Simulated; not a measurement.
# KNb3O: from a guess to a relaxed structure, part 2 of 2

Aim: relax a trial structure of KNb3O and see where it ends.

DFT PBE, scalar-relativistic, plane waves, PAW. The steps go on from the part before.

## (4) Final relaxation

The end of the coarse run is made exact in the group found at a tolerance of 0.06 Å and reduced to its primitive cell.

Contents of input.yaml:

```yaml
crystal:
  lattice:
    - [5.6558997273, 0.0, 0.0]
    - [-2.8279498636, 4.8981528451, 0.0]
    - [0.0, 0.0, 4.2722470092]
  atoms:
    - { symbol: K, position: [0.0, 0.0, 0.5] }
    - { symbol: Nb, position: [0.5, 0.0, 0.5] }
    - { symbol: Nb, position: [0.0, 0.5, 0.5] }
    - { symbol: Nb, position: [0.5, 0.5, 0.5] }
    - { symbol: O, position: [0.0, 0.0, 0.0] }
basis:
  ecutwfc: 420
kpoints:
  mp_grid: { grid: [12, 12, 10] }
hamiltonian:
  xc: pbe
scf:
  occupations: { method: gaussian, width: 0.1 }
output:
  forces: true
  stress: true
  eigenvalues: true
relax:
  adjacent_minimum: "off"
  f_tol: 0.01
  max_steps: 80
  cell: { stress_tol: 0.05 }
```

Command:

```console
$ dft run input.yaml --threads 1 --pin off --max-ram 2560MiB --backend cpu --events-out ev --progress --plain --runs-dir out
```

The log of the run:

```text
Warning: RAYON_NUM_THREADS=1 ignored (pool sized by the plan → 1); use --threads N
Engine: dft, x86_64-unknown-linux-gnu
Pseudopotentials: kind: paw
Pseudopotential: K, paw, valence charge 9, recommended cutoff 420 eV (normal), K.paw
Pseudopotential: Nb, paw, valence charge 13, recommended cutoff 420 eV (normal), Nb.paw
Pseudopotential: O, paw, valence charge 6, recommended cutoff 420 eV (normal), O.paw
Functional definition: PBE
  parameter kappa = 0.804
  parameter beta = 0.06672455060314922
  exchange = pbe_x(kappa = kappa, mu = beta*pi^2/3)
  correlation = pbe_c(beta = beta)
Crystal: 5 atoms, lattice volume = 118.356 Å³
Basis set: ecut = 420 eV, 2295 PW (Γ), exchange–correlation on 80×80×60 points (8 copies of the dense FFT grid, shifted against one another)
Bands: 33, of which v1, the nominal top of the filled ones, is band 27 counted from 1 (26 counted from 0)
Symmetry: 24 space group operations
Space group: P6/mmm (ITA 191), of the structure as read, at distance tolerance 4.9e-5 Å
k-points: 114 of 1440
Non-local potential: K, projectors of the file, l = 0: 3, l = 1: 2, l = 2: 2
Non-local potential: Nb, projectors of the file, l = 0: 3, l = 1: 2, l = 2: 2, l = 3: 1
Non-local potential: O, projectors of the file, l = 0: 2, l = 1: 2, l = 2: 1
PAW form: soft (Blöchl's): semilocal exchange-correlation on the pseudo side does not see the compensation charge
PAW one-centre angular grid: K, 110 points (default); XC on 64 Gauss nodes
PAW one-centre angular grid: Nb, 590 points (default); XC on 64 Gauss nodes
PAW one-centre angular grid: O, 110 points (default); XC on 64 Gauss nodes
Initial density: superposition of atomic densities (neutral atoms: chi_scale 0, normalization atom), corrected by the library's trained network
Initial wavefunctions: pseudopotential atomic-orbital guess
Functional: x = pbe(κ = 0.804, μ = 0.2195149727645171), c = pbe(β = 0.06672455060314922)
SCF iter   1: F=—  HF=-15748.551099 eV  |F-HF|=—  |Δ(HF+E_count)|=         —  Δρ=2.28e-2  dr2=9.48e-1  ethr=1.77e-3  ⟨swp⟩=5.3  Hψ=14787  notcnv=0
preconditioner: auto → Kerker (q_TF=auto, 2.394 Å⁻¹)  [metal: Δε(μ)=0.002 eV  Ē_g=5.820 eV  σ=0.100 eV  W_gap=0.01  n_scr=26 (ndim 8)  ℏωp=18.1 eV  f_vac=0.000  D(μ)=8.13/eV (n_scr^D=82)]
SCF iter   2: F=—  HF=-15748.502861 eV  |F-HF|=—  |Δ(HF+E_count)|=   4.82e-2  Δρ=7.23e-3  dr2=1.09e-1  ethr=1.76e-3  ⟨swp⟩=1.0  Hψ=4677  notcnv=0  defer=1
SCF iter   3: F=—  HF=-15748.495889 eV  |F-HF|=—  |Δ(HF+E_count)|=   6.97e-3  Δρ=1.79e-3  dr2=4.26e-3  ethr=2.01e-4  ⟨swp⟩=1.1  Hψ=3721  notcnv=0  defer=6
SCF iter   4: F=—  HF=-15748.495943 eV  |F-HF|=—  |Δ(HF+E_count)|=   5.41e-5  Δρ=4.69e-4  dr2=2.23e-4  ethr=7.89e-6  ⟨swp⟩=1.9  Hψ=4161  notcnv=0  defer=6
SCF iter   5: F=—  HF=-15748.496031 eV  |F-HF|=—  |Δ(HF+E_count)|=   8.82e-5  Δρ=2.62e-4  dr2=7.64e-5  ethr=4.14e-7  ⟨swp⟩=2.1  Hψ=5081  notcnv=0  defer=6
SCF iter   6: F=—  HF=-15748.495896 eV  |F-HF|=—  |Δ(HF+E_count)|=   1.35e-4  Δρ=5.68e-5  dr2=3.55e-6  ethr=1.41e-7  ⟨swp⟩=2.0  Hψ=4788  notcnv=0  defer=4
SCF iter   7: F=—  HF=-15748.495896 eV  |F-HF|=—  |Δ(HF+E_count)|=   1.15e-8  Δρ=1.77e-5  dr2=4.36e-7  ethr=6.58e-9  ⟨swp⟩=1.1  Hψ=3708  notcnv=0  defer=4
SCF iter   8: F=-15748.495896 eV  HF=-15748.495896 eV  |F-HF|=7.65e-9  |Δ(HF+E_count)|=   3.99e-8  Δρ=4.74e-6  dr2=1.76e-8  ethr=1.85e-10  ⟨swp⟩=6.4  Hψ=12632  notcnv=0
SCF 1 converged in 8 iterations: F = -15748.495896 eV  dr2 = 1.76e-8
relax step   1: F+E_penalty+E_count = -15748.49589632 eV  Δ(F+E_penalty+E_count) = +0.000e0 eV  max|allowed force component| = 7.783e-30 eV/Å  Δτ_max = 0.0000 Å  P = +0.105 GPa  Ω = 118.356 Å³  (8 SCF iters, dr2 threshold 1.00e-7 eV, accepted)
Crystal: 5 atoms, lattice volume = 118.343 Å³
Basis set: ecut = 420 eV, 2307 PW (Γ), exchange–correlation on 80×80×60 points (8 copies of the dense FFT grid, shifted against one another)
Initial density: handed on by an earlier stage of this run
Initial wavefunctions: those handed on with the density
iter 1 solved again at ethr=7.93e-6 eV; its pass at ethr=3.10e-3 eV (dr2=4.28e-3 eV) is discarded
SCF iter   1: F=—  HF=-15748.499543 eV  |F-HF|=—  |Δ(HF+E_count)|=         —  Δρ=1.86e-3  dr2=4.51e-3  ethr=7.93e-6  ⟨swp⟩=1.8  Hψ=18242  notcnv=0
preconditioner: auto → Kerker (q_TF=auto, 2.394 Å⁻¹)  [metal: Δε(μ)=0.006 eV  Ē_g=5.871 eV  σ=0.100 eV  W_gap=0.03  n_scr=26 (ndim 8)  ℏωp=18.1 eV  f_vac=0.000  D(μ)=8.86/eV (n_scr^D=94)]
SCF iter   2: F=—  HF=-15748.499144 eV  |F-HF|=—  |Δ(HF+E_count)|=   3.99e-4  Δρ=9.41e-4  dr2=1.56e-3  ethr=7.93e-6  ⟨swp⟩=1.0  Hψ=3764  notcnv=0
SCF iter   3: F=—  HF=-15748.498945 eV  |F-HF|=—  |Δ(HF+E_count)|=   1.98e-4  Δρ=1.27e-4  dr2=5.00e-5  ethr=2.89e-6  ⟨swp⟩=1.2  Hψ=3796  notcnv=0
SCF iter   4: F=—  HF=-15748.498823 eV  |F-HF|=—  |Δ(HF+E_count)|=   1.22e-4  Δρ=6.23e-5  dr2=1.34e-5  ethr=9.27e-8  ⟨swp⟩=2.0  Hψ=5235  notcnv=0
iter 5 did not close the SCF: its close was put off for the readings that it lacked (scf_convergence_deferred on its scf_iter line)
SCF iter   5: F=-15748.498821 eV  HF=-15748.498821 eV  |F-HF|=2.78e-8  |Δ(HF+E_count)|=   1.91e-6  Δρ=2.91e-5  dr2=3.93e-7  ethr=2.47e-8  ⟨swp⟩=2.0  Hψ=4725  notcnv=0
SCF iter   6: F=-15748.498821 eV  HF=-15748.498822 eV  |F-HF|=5.89e-8  |Δ(HF+E_count)|=   8.70e-8  Δρ=9.45e-6  dr2=9.64e-8  ethr=7.28e-10  ⟨swp⟩=2.4  Hψ=12957  notcnv=0
SCF 2 converged in 6 iterations: F = -15748.498821 eV  dr2 = 9.64e-8
relax step   2: F+E_penalty+E_count = -15748.49882146 eV  Δ(F+E_penalty+E_count) = -2.925e-3 eV  max|allowed force component| = 2.914e-29 eV/Å  Δτ_max = 0.0000 Å  P = +0.286 GPa  Ω = 118.343 Å³  energy of the carried Pulay correction = -8.040e-6 eV  (6 SCF iters, dr2 threshold 5.00e-7 eV, accepted)
Crystal: 5 atoms, lattice volume = 119.509 Å³
Basis set: ecut = 420 eV, 2319 PW (Γ), exchange–correlation on 80×80×60 points (8 copies of the dense FFT grid, shifted against one another)
iter 1 solved again at ethr=1.55e-5 eV; its pass at ethr=3.10e-3 eV (dr2=8.37e-3 eV) is discarded
SCF iter   1: F=—  HF=-15748.500341 eV  |F-HF|=—  |Δ(HF+E_count)|=         —  Δρ=2.72e-3  dr2=8.32e-3  ethr=1.55e-5  ⟨swp⟩=1.8  Hψ=18569  notcnv=0
preconditioner: auto → Kerker (q_TF=auto, 2.390 Å⁻¹)  [metal: Δε(μ)=0.002 eV  Ē_g=5.860 eV  σ=0.100 eV  W_gap=0.01  n_scr=26 (ndim 8)  ℏωp=18.0 eV  f_vac=0.000  D(μ)=9.25/eV (n_scr^D=118)]
SCF iter   2: F=—  HF=-15748.499740 eV  |F-HF|=—  |Δ(HF+E_count)|=   6.01e-4  Δρ=5.62e-4  dr2=6.88e-4  ethr=1.54e-5  ⟨swp⟩=1.0  Hψ=3762  notcnv=0
SCF iter   3: F=—  HF=-15748.499690 eV  |F-HF|=—  |Δ(HF+E_count)|=   5.03e-5  Δρ=2.06e-4  dr2=8.99e-5  ethr=1.27e-6  ⟨swp⟩=1.0  Hψ=3763  notcnv=0
SCF iter   4: F=—  HF=-15748.499610 eV  |F-HF|=—  |Δ(HF+E_count)|=   7.95e-5  Δρ=5.73e-5  dr2=6.26e-6  ethr=1.67e-7  ⟨swp⟩=2.0  Hψ=5160  notcnv=0
iter 5 did not close the SCF: its close was put off for the readings that it lacked (scf_convergence_deferred on its scf_iter line)
SCF iter   5: F=-15748.499610 eV  HF=-15748.499610 eV  |F-HF|=3.07e-8  |Δ(HF+E_count)|=   1.22e-7  Δρ=1.57e-5  dr2=2.82e-7  ethr=1.16e-8  ⟨swp⟩=2.0  Hψ=4723  notcnv=0
SCF iter   6: F=-15748.499610 eV  HF=-15748.499610 eV  |F-HF|=9.37e-9  |Δ(HF+E_count)|=   8.03e-8  Δρ=4.32e-6  dr2=1.96e-8  ethr=5.23e-10  ⟨swp⟩=2.3  Hψ=12750  notcnv=0
SCF 3 converged in 6 iterations: F = -15748.499610 eV  dr2 = 1.96e-8
relax step   3: F+E_penalty+E_count = -15748.49961027 eV  Δ(F+E_penalty+E_count) = -7.888e-4 eV  max|allowed force component| = 2.840e-29 eV/Å  Δτ_max = 0.0000 Å  P = -0.068 GPa  Ω = 119.509 Å³  energy of the carried Pulay correction = -7.863e-4 eV  (6 SCF iters, dr2 threshold 5.00e-7 eV, accepted)
Crystal: 5 atoms, lattice volume = 119.339 Å³
iter 1 solved again at ethr=6.98e-7 eV; its pass at ethr=3.10e-3 eV (dr2=3.77e-4 eV) is discarded
SCF iter   1: F=—  HF=-15748.499851 eV  |F-HF|=—  |Δ(HF+E_count)|=         —  Δρ=4.37e-4  dr2=3.71e-4  ethr=6.98e-7  ⟨swp⟩=1.0  Hψ=14534  notcnv=0
preconditioner: auto → Kerker (q_TF=auto, 2.391 Å⁻¹)  [metal: Δε(μ)=0.005 eV  Ē_g=5.854 eV  σ=0.100 eV  W_gap=0.03  n_scr=26 (ndim 8)  ℏωp=18.0 eV  f_vac=0.000  D(μ)=9.16/eV (n_scr^D=118)]
SCF iter   2: F=—  HF=-15748.499835 eV  |F-HF|=—  |Δ(HF+E_count)|=   1.58e-5  Δρ=1.31e-4  dr2=4.93e-5  ethr=6.86e-7  ⟨swp⟩=1.0  Hψ=3762  notcnv=0
SCF iter   3: F=—  HF=-15748.499757 eV  |F-HF|=—  |Δ(HF+E_count)|=   7.79e-5  Δρ=5.27e-5  dr2=1.32e-6  ethr=9.13e-8  ⟨swp⟩=2.0  Hψ=4704  notcnv=0
SCF iter   4: F=—  HF=-15748.499757 eV  |F-HF|=—  |Δ(HF+E_count)|=   8.37e-7  Δρ=2.68e-5  dr2=8.86e-7  ethr=2.44e-9  ⟨swp⟩=2.0  Hψ=5177  notcnv=0
SCF iter   5: F=—  HF=-15748.499757 eV  |F-HF|=—  |Δ(HF+E_count)|=   3.84e-8  Δρ=8.05e-6  dr2=6.95e-8  ethr=1.64e-9  ⟨swp⟩=1.0  Hψ=3763  notcnv=0
SCF iter   6: F=—  HF=-15748.499757 eV  |F-HF|=—  |Δ(HF+E_count)|=  7.86e-10  Δρ=3.99e-6  dr2=2.09e-8  ethr=2.46e-11  ⟨swp⟩=4.0  Hψ=12045  notcnv=0
SCF iter   7: F=-15748.499757 eV  HF=-15748.499757 eV  |F-HF|=1.00e-9  |Δ(HF+E_count)|=  3.80e-10  Δρ=9.54e-7  dr2=1.28e-9  ethr=2.46e-11  ⟨swp⟩=3.0  Hψ=10088  notcnv=0
SCF 4 converged in 7 iterations: F = -15748.499757 eV  dr2 = 1.28e-9
relax step   4: F+E_penalty+E_count = -15748.49975652 eV  Δ(F+E_penalty+E_count) = -1.462e-4 eV  max|allowed force component| = 6.942e-30 eV/Å  Δτ_max = 0.0000 Å  P = +0.001 GPa  Ω = 119.339 Å³  energy of the carried Pulay correction = -6.749e-4 eV  (7 SCF iters, dr2 threshold 1.33e-8 eV, accepted)
Initial wavefunctions: pseudopotential atomic-orbital guess (no wavefunctions were taken with the density)
iter 1 solved again at ethr=5.01e-8 eV; its pass at ethr=3.10e-3 eV (dr2=2.70e-5 eV) is discarded
SCF iter   1: F=—  HF=-15748.500608 eV  |F-HF|=—  |Δ(HF+E_count)|=         —  Δρ=6.64e-5  dr2=5.07e-7  ethr=5.01e-8  ⟨swp⟩=3.5  Hψ=25040  notcnv=0
preconditioner: auto → Kerker (q_TF=auto, 2.391 Å⁻¹)  [metal: Δε(μ)=0.001 eV  Ē_g=5.856 eV  σ=0.100 eV  W_gap=0.01  n_scr=26 (ndim 8)  ℏωp=18.0 eV  f_vac=0.000  D(μ)=9.16/eV (n_scr^D=118)]
SCF iter   2: F=—  HF=-15748.500558 eV  |F-HF|=—  |Δ(HF+E_count)|=   5.00e-5  Δρ=4.87e-5  dr2=2.00e-6  ethr=9.39e-10  ⟨swp⟩=2.7  Hψ=6053  notcnv=0
SCF iter   3: F=—  HF=-15748.500563 eV  |F-HF|=—  |Δ(HF+E_count)|=   4.72e-6  Δρ=2.81e-5  dr2=6.07e-7  ethr=9.39e-10  ⟨swp⟩=1.0  Hψ=3762  notcnv=0
SCF iter   4: F=—  HF=-15748.500566 eV  |F-HF|=—  |Δ(HF+E_count)|=   3.50e-6  Δρ=3.27e-6  dr2=4.10e-9  ethr=9.39e-10  ⟨swp⟩=1.7  Hψ=3881  notcnv=0
SCF iter   5: F=—  HF=-15748.500566 eV  |F-HF|=—  |Δ(HF+E_count)|=   4.69e-9  Δρ=3.50e-7  dr2=4.14e-10  ethr=7.59e-12  ⟨swp⟩=2.0  Hψ=5236  notcnv=0
SCF iter   6: F=—  HF=-15748.500566 eV  |F-HF|=—  |Δ(HF+E_count)|=  4.00e-11  Δρ=2.78e-7  dr2=1.50e-10  ethr=1.00e-12  ⟨swp⟩=1.5  Hψ=3866  notcnv=0
SCF iter   7: F=-15748.500566 eV  HF=-15748.500566 eV  |F-HF|=1.27e-11  |Δ(HF+E_count)|=  9.09e-12  Δρ=1.17e-7  dr2=1.87e-11  ethr=1.00e-12  ⟨swp⟩=3.0  Hψ=11431  notcnv=0
SCF 5 converged in 7 iterations: F = -15748.500566 eV  dr2 = 1.87e-11
relax step   5: F+E_penalty+E_count = -15748.50056606 eV  Δ(F+E_penalty+E_count) = -8.095e-4 eV  max|allowed force component| = 7.553e-30 eV/Å  Δτ_max = 0.0000 Å  P = +0.012 GPa  Ω = 119.339 Å³  stress off target by 2.96e-2 GPa  SCF on the basis re-selected at this cell (its energy is not comparable with the rows above)  (7 SCF iters)
basis re-selected at this cell: Δ(F+E_penalty+E_count) = -8.095e-4 eV, ΔP = +0.012 GPa vs the last step (what re-selecting the basis moved, of the pressure what is left beyond the Pulay correction that the steps carried, after the strain that the cell walked since its last selection, with what the two solves' SCF thresholds leave and, on support functions, any second-order correction that the steps lacked; it is no measure of the basis error at this ecutwfc). This SCF's stress stands 2.96e-2 GPa from its target on what of the cell is left free (relax.cell.stress_tol is 5.00e-2 GPa) and its largest allowed force component is 7.55e-30 eV/Å (relax.f_tol is 1.00e-2 eV/Å): within both
SCF converged after 7 iterations
Free energy (F): -15748.500566 eV
Harris-Foulkes:  -15748.500566 eV  (|F-HF|=1.27e-11)
Internal energy: -15748.454740 eV  (E = F + TS)
E sigma→0 (E₀):  -15748.477653 eV
Entropy (-TS):   -0.045826 eV (-9.165 meV/atom)
Fermi energy:    8.961505 eV
--- Per-component energies (eV) ---
  E_band       = -603.530455
  E_kinetic    = 1604.808008
  E_local      = -4366.157642  (includes V_loc(G=0)·N_el)
  E_nonlocal   = 431.980153
  E_hartree    = 1500.567240
  E_xc         = -726.500994
  E_vxc        = -885.886618  (∫ρ·V_xc dr)
  E_paw        = -10161.905527  (= ΣΔE_a)
  E_vpaw       = -389.411092  (= ΣTr[D̂ρ^β])
  E_aug_tail   = 0.002322  (compensation charges beyond the density's cutoff)
  E_ewald      = -4031.248300
  E_smearing   = -0.045826  (= −TS)
  E_closure    = -0.000000  (closes the sum)
  Σ components = -15748.500566   (vs F -15748.500566, Δ=0.00e0)
--- Forces (eV/Å), atoms counted from 1 ---
  atom   1  K      0.00000000    -0.00000000     0.00000000
  atom   2  Nb    -0.00000000     0.00000000     0.00000000
  atom   3  Nb     0.00000000    -0.00000000     0.00000000
  atom   4  Nb    -0.00000000     0.00000000     0.00000000
  atom   5  O      0.00000000     0.00000000     0.00000000
  max |Σ_I F_I| component: 6.05e-30 eV/Å
--- Stress (GPa, compression-positive) ---
        0.003576      -0.000000       0.000000
        0.000000       0.003576       0.000000
        0.000000       0.000000       0.029617
  P = ⅓ Tr σ = 0.0123 GPa (0.123 kbar)
--- Band table (eV; the first three rows and the last of 114) ---
  k-point 0: bands = ["-46.1697", "-45.9906", "-45.9906", "-22.7521", "-22.5051", "-22.5051", "-22.3608", "-22.1924", "-22.1924", "-21.8591", "-21.4669", "-21.4669", "-20.3029", "-7.1253", "-4.2469", "-4.2469", "-3.9568", "4.8799", "6.4638", "6.4638", "6.9080", "7.3106", "7.4057", "7.4057", "7.6065", "8.3071", "8.3071", "8.9982", "9.6462", "9.6462", "10.6396", "10.6396", "11.2507"]
  k-point 1: bands = ["-46.1697", "-45.9906", "-45.9906", "-22.7520", "-22.5050", "-22.5050", "-22.3619", "-22.1932", "-22.1932", "-21.8591", "-21.4668", "-21.4668", "-20.3003", "-7.2506", "-4.2441", "-4.2441", "-3.7530", "4.9154", "6.4704", "6.4704", "6.9415", "7.2255", "7.2255", "7.2398", "7.6445", "8.4678", "8.4678", "8.7998", "9.7404", "9.7404", "10.6447", "10.6447", "11.2384"]
  k-point 2: bands = ["-46.1696", "-45.9905", "-45.9905", "-22.7516", "-22.5048", "-22.5048", "-22.3646", "-22.1952", "-22.1952", "-21.8590", "-21.4668", "-21.4668", "-20.2935", "-7.5291", "-4.2369", "-4.2369", "-3.2576", "5.0055", "6.4873", "6.4873", "6.9000", "6.9000", "7.0184", "7.0703", "7.7738", "8.3061", "8.7373", "8.7373", "10.0082", "10.0082", "10.6650", "10.6650", "11.2065"]
  k-point 113: bands = ["-46.0807", "-46.0807", "-45.9906", "-22.4713", "-22.3261", "-22.3261", "-22.2867", "-22.2867", "-22.2009", "-21.9893", "-21.9893", "-21.5996", "-20.1472", "-8.0803", "-4.4254", "-4.4254", "-2.0493", "6.6083", "6.6083", "6.8369", "7.6427", "7.6427", "7.7201", "7.9140", "7.9140", "8.3444", "9.3538", "9.3538", "9.7735", "9.9116", "9.9116", "10.1504", "10.1504"]
--- Relaxed structure (4 steps of the walk, 4 accepted, 1 SCFs on fresh bases) ---
  F+E_penalty+E_count = -15748.50056606 eV   max|allowed force component| = 7.553e-30 eV/Å   (the final SCF, on the basis selected at the relaxed cell)
  cell:  # Å, volume = 119.3391 Å³
    - [5.643738283983746, -2.8805545653800033e-11, 0.0]
    - [-2.8218691419669266, 4.887620726255122, 0.0]
    - [0.0, 0.0, 4.3263163109712925]
  atoms:
    - { symbol: K, position: [5.60757115477705e-36, -2.334596205188658e-36, 0.5] }
    - { symbol: Nb, position: [0.5, 0.0, 0.5] }
    - { symbol: Nb, position: [0.0, 0.5, 0.5] }
    - { symbol: Nb, position: [0.5, 0.5, 0.5] }
    - { symbol: O, position: [-2.1938660620637704e-35, 1.4540028996140434e-36, 0.0] }
```

Wall time 58 s (1 thread of Intel Xeon 6975P-C (Granite Rapids), shared host); peak memory 0.67 GiB.

The steps of the relaxation:

```csv
step,energy from step 1 (eV/cell),largest force component (eV/Å),pressure (GPa),volume (Å³)
1,0.0000,0.0000,0.10,118.36
2,-0.0029,0.0000,0.29,118.34
3,-0.0037,0.0000,-0.07,119.51
4,-0.0039,0.0000,0.00,119.34
5,-0.0047,0.0000,0.01,119.34
```

Step 1 is the start. Step 5 repeats the geometry before it on a plane-wave basis chosen anew for that cell, so its energy need not be comparable with the rows above.

|  | before | after | change |
| --- | --- | --- | --- |
| a (Å) | 5.656 | 5.644 | -0.2 % |
| b (Å) | 5.656 | 5.644 | -0.2 % |
| c (Å) | 4.272 | 4.326 | +1.3 % |
| volume (Å³/atom) | 23.67 | 23.87 | +0.8 % |
| shortest distance (Å) | 2.136 | 2.163 | +1.3 % |
| space group (0.01 Å) | P6/mmm | P6/mmm | same |

The run keeps the 24 symmetry operations of the start, so it could not have lowered the symmetry.

## (5) Changed: basis.precision f64, eigensolver.kind davidson

Contents of input.yaml:

```yaml
crystal:
  lattice:
    - [5.643738284, 0.0, 0.0]
    - [-2.821869142, 4.8876207263, 0.0]
    - [0.0, 0.0, 4.326316311]
  atoms:
    - { symbol: K, position: [0.0, 0.0, 0.5] }
    - { symbol: Nb, position: [0.5, 0.0, 0.5] }
    - { symbol: Nb, position: [0.0, 0.5, 0.5] }
    - { symbol: Nb, position: [0.5, 0.5, 0.5] }
    - { symbol: O, position: [0.0, 0.0, 0.0] }
basis:
  ecutwfc: 420
  precision: f64
kpoints:
  mp_grid: { grid: [12, 12, 10] }
hamiltonian:
  xc: pbe
scf:
  occupations: { method: gaussian, width: 0.1 }
  eigensolver: { kind: davidson }
output:
  forces: true
  eigenvalues: true
  stress: true
```

Command:

```console
$ dft run input.yaml --threads 1 --pin off --max-ram 2560MiB --backend cpu --events-out ev --progress --plain --runs-dir out
```

The log of the run, shortened:

```text
Warning: RAYON_NUM_THREADS=1 ignored (pool sized by the plan → 1); use --threads N
[...]
[... 5 set-up lines as earlier in the session ...]
[...]
Crystal: 5 atoms, lattice volume = 119.339 Å³
Basis set: ecut = 420 eV, 2319 PW (Γ), exchange–correlation on 80×80×60 points (8 copies of the dense FFT grid, shifted against one another)
Bands: 33, of which v1, the nominal top of the filled ones, is band 27 counted from 1 (26 counted from 0)
[... 2 set-up lines as earlier in the session ...]
k-points: 114 of 1440
[...]
SCF iter   1: F=—  HF=-15748.543576 eV  |F-HF|=—  |Δ(HF+E_count)|=         —  Δρ=2.07e-2  dr2=8.13e-1  ethr=1.77e-3  ⟨swp⟩=5.8  Hψ=15764  notcnv=0
[...]
SCF iter   8: F=-15748.500566 eV  HF=-15748.500566 eV  |F-HF|=2.85e-8  |Δ(HF+E_count)|=   6.07e-8  Δρ=4.04e-6  dr2=4.73e-8  ethr=1.12e-9  ⟨swp⟩=2.8  Hψ=7097  notcnv=0
[...]
SCF converged after 8 iterations
Free energy (F): -15748.500566 eV
[...]
E sigma→0 (E₀):  -15748.477653 eV
Entropy (-TS):   -0.045825 eV (-9.165 meV/atom)
Fermi energy:    8.961535 eV
[...]
--- Forces (eV/Å), atoms counted from 1 ---
  atom   1  K     -0.00000000     0.00000000     0.00000000
  atom   2  Nb    -0.00000000     0.00000000     0.00000000
  atom   3  Nb     0.00000000     0.00000000     0.00000000
  atom   4  Nb    -0.00000000    -0.00000000     0.00000000
  atom   5  O      0.00000000     0.00000000     0.00000000
[...]
--- Stress (GPa, compression-positive) ---
        0.003725       0.000000       0.000000
        0.000000       0.003725       0.000000
        0.000000       0.000000       0.028961
  P = ⅓ Tr σ = 0.0121 GPa (0.121 kbar)
--- Band table (eV; the first three rows and the last of 114) ---
[...]
```

It took 16 s on 1 thread of Intel Xeon 6975P-C (Granite Rapids), shared host; peak memory 0.57 GiB.

| run | ending | energy change | pressure (GPa) | gap (eV) | force (eV/Å) | cycles | time |
| --- | --- | --- | --- | --- | --- | --- | --- |
| step 4 | converged | 0 | 0.0 | 0.00 | 0.00 | - | 58 s |
| variant | converged | 0.0 meV/atom | 0.0 | 0.00 | 0.00 | 8 | 16 s |

The changed arithmetic precision and solver doesn't alter the result here (within 0.5 meV/atom).

## (6) Summary of results

What follows sums up all 2 parts. Changes of volume or cell count from the first structure of part 1.

| quantity | value |
| --- | --- |
| symmetry at the end (tolerance 0.05 Å) | space group P6/mmm (No. 191) |
| conventional cell | a = 5.644 Å, b = 5.644 Å, c = 4.326 Å, α = 90.00°, β = 90.00°, γ = 120.00° |
| volume | 23.87 Å³/atom |
| energy over the elements (uncorrected; H, N, O, F and Cl as molecules) | +2.23 eV/atom |
| gap on the mesh | none (metal) |

The space group P6/mmm (No. 191) is kept, and the volume per atom grows by 6.5 % from the first guess. With a positive formation energy it can't be a ground state. No finished test with a distortion of lower symmetry is shown, so the end may be a saddle point. Other magnetic orders were not searched.
